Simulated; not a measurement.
# ZrTiO4: the cost of one run

Method: DFT PBE, scalar-relativistic, plane waves, PAW.

### 1 The system as given

The structure is monoclinic, space group Cc (No. 9). The conventional cell has a = 10.941 Å, b = 3.948 Å, c = 7.908 Å, α = 90.00°, β = 111.59°, γ = 90.00°. Around Zr (site symmetry 1) lie 6 O at 2.05 to 2.18 Å. Ti (site symmetry 1) has 6 O at 1.85 to 2.17 Å as nearest neighbours. Around O (site symmetry 1) lie 1 Ti at 1.98 Å and 2 Zr at 2.06 Å. O (site symmetry 1) has 2 Ti at 1.87 to 2.15 Å and 1 Zr at 2.17 Å as nearest neighbours. O (site symmetry 1) has 2 Ti at 1.85 to 2.17 Å and 1 Zr at 2.18 Å as nearest neighbours. Around O (site symmetry 1) lie 1 Ti at 1.99 Å and 2 Zr at 2.05 Å.

As a file:

```cif
data_structure
_symmetry_space_group_name_H-M 'P 1'
_symmetry_Int_Tables_number 1
_cell_length_a 5.8159
_cell_length_b 5.8159
_cell_length_c 7.9082
_cell_angle_alpha 110.246
_cell_angle_beta 110.246
_cell_angle_gamma 39.679
_cell_volume 158.81
loop_
_atom_site_label
_atom_site_type_symbol
_atom_site_fract_x
_atom_site_fract_y
_atom_site_fract_z
_atom_site_occupancy
Zr1 Zr 0.25303 0.24744 0.38008 1
Zr2 Zr 0.24744 0.25303 0.88008 1
Ti1 Ti 0.02843 0.97175 0.98459 1
Ti2 Ti 0.97175 0.02843 0.48459 1
O1 O 0.19865 0.19003 0.10145 1
O2 O 0.19003 0.19865 0.60145 1
O3 O 0.47115 0.45647 0.48090 1
O4 O 0.45647 0.47115 0.98090 1
O5 O 0.03371 0.03788 0.27319 1
O6 O 0.03788 0.03371 0.77319 1
O7 O 0.80840 0.80253 0.40473 1
O8 O 0.80253 0.80840 0.90473 1
```

It is the end of an earlier relaxation with the same method, from a generated guess; it needn't be the stable form of this composition. At a tolerance of 0.02 Å it has space group Cc (No. 9); it has 13.23 Å³/atom, an uncorrected energy of -3.21 eV/atom over the elements.

### 2 Static run: bands, density of states and charges

File input.yaml:

```yaml
crystal:
  lattice:
    - [5.4707055577, -1.9738114008, 0.0002858706]
    - [5.4707055577, 1.9738114008, 0.0002858706]
    - [-2.9097367955, 0.0, 7.3534595139]
  atoms:
    - { symbol: Zr, position: [0.2530311009, 0.2474397202, 0.3800766782] }
    - { symbol: Zr, position: [0.2474397202, 0.2530311009, 0.8800766782] }
    - { symbol: Ti, position: [0.0284282966, 0.971754084, 0.9845855443] }
    - { symbol: Ti, position: [0.971754084, 0.0284282966, 0.4845855443] }
    - { symbol: O, position: [0.198650695, 0.1900273336, 0.1014466166] }
    - { symbol: O, position: [0.1900273336, 0.198650695, 0.6014466166] }
    - { symbol: O, position: [0.4711503689, 0.4564693459, 0.4809023134] }
    - { symbol: O, position: [0.4564693459, 0.4711503689, 0.9809023134] }
    - { symbol: O, position: [0.0337133857, 0.0378772974, 0.2731923348] }
    - { symbol: O, position: [0.0378772974, 0.0337133857, 0.7731923348] }
    - { symbol: O, position: [0.8084044537, 0.8025257595, 0.4047281838] }
    - { symbol: O, position: [0.8025257595, 0.8084044537, 0.9047281838] }
basis:
  ecutwfc: 420
kpoints:
  mp_grid: { grid: [6, 6, 4] }
  band_path:
    path:
      - [[0.0, 0.0, 0.0], [-0.28763749, 0.28763749, 0.0]]
      - [[-0.71236251, -0.28763749, 0.0], [-0.5, -0.5, 0.0], [0.0, 0.0, 0.0], [-0.5, -0.5, 0.5], [-0.73151975, -0.26848025, 0.5]]
      - [[-0.26848025, 0.26848025, 0.5], [0.0, 0.0, 0.5], [0.0, 0.0, 0.0]]
      - [[-0.5, 0.0, 0.5], [0.0, 0.0, 0.0], [-0.5, 0.0, 0.0]]
    npoints: 10
hamiltonian:
  xc: pbe
scf:
  occupations: { method: gaussian, width: 0.02 }
  n_extra_bands: 30
output:
  forces: true
  stress: true
  eigenvalues: true
  populations: true
  dos: { projected: true, de: 0.02, nscf_kmesh: { grid: [9, 9, 6] } }
  bader: false
  write_density: true
  write_potential: true
  elf: true
  volumetric_format: npy
```

Command:

```sh
$ dft run input.yaml --threads 1 --pin off --max-ram 2560MiB --backend cpu --events-out ev --progress --plain --runs-dir out
```

**Question.** How long does this run take on 1 thread of Intel Xeon Platinum 8488C (Sapphire Rapids), shared host, and how much memory does it need?

About 3 min, with a peak of 1.2 GiB.
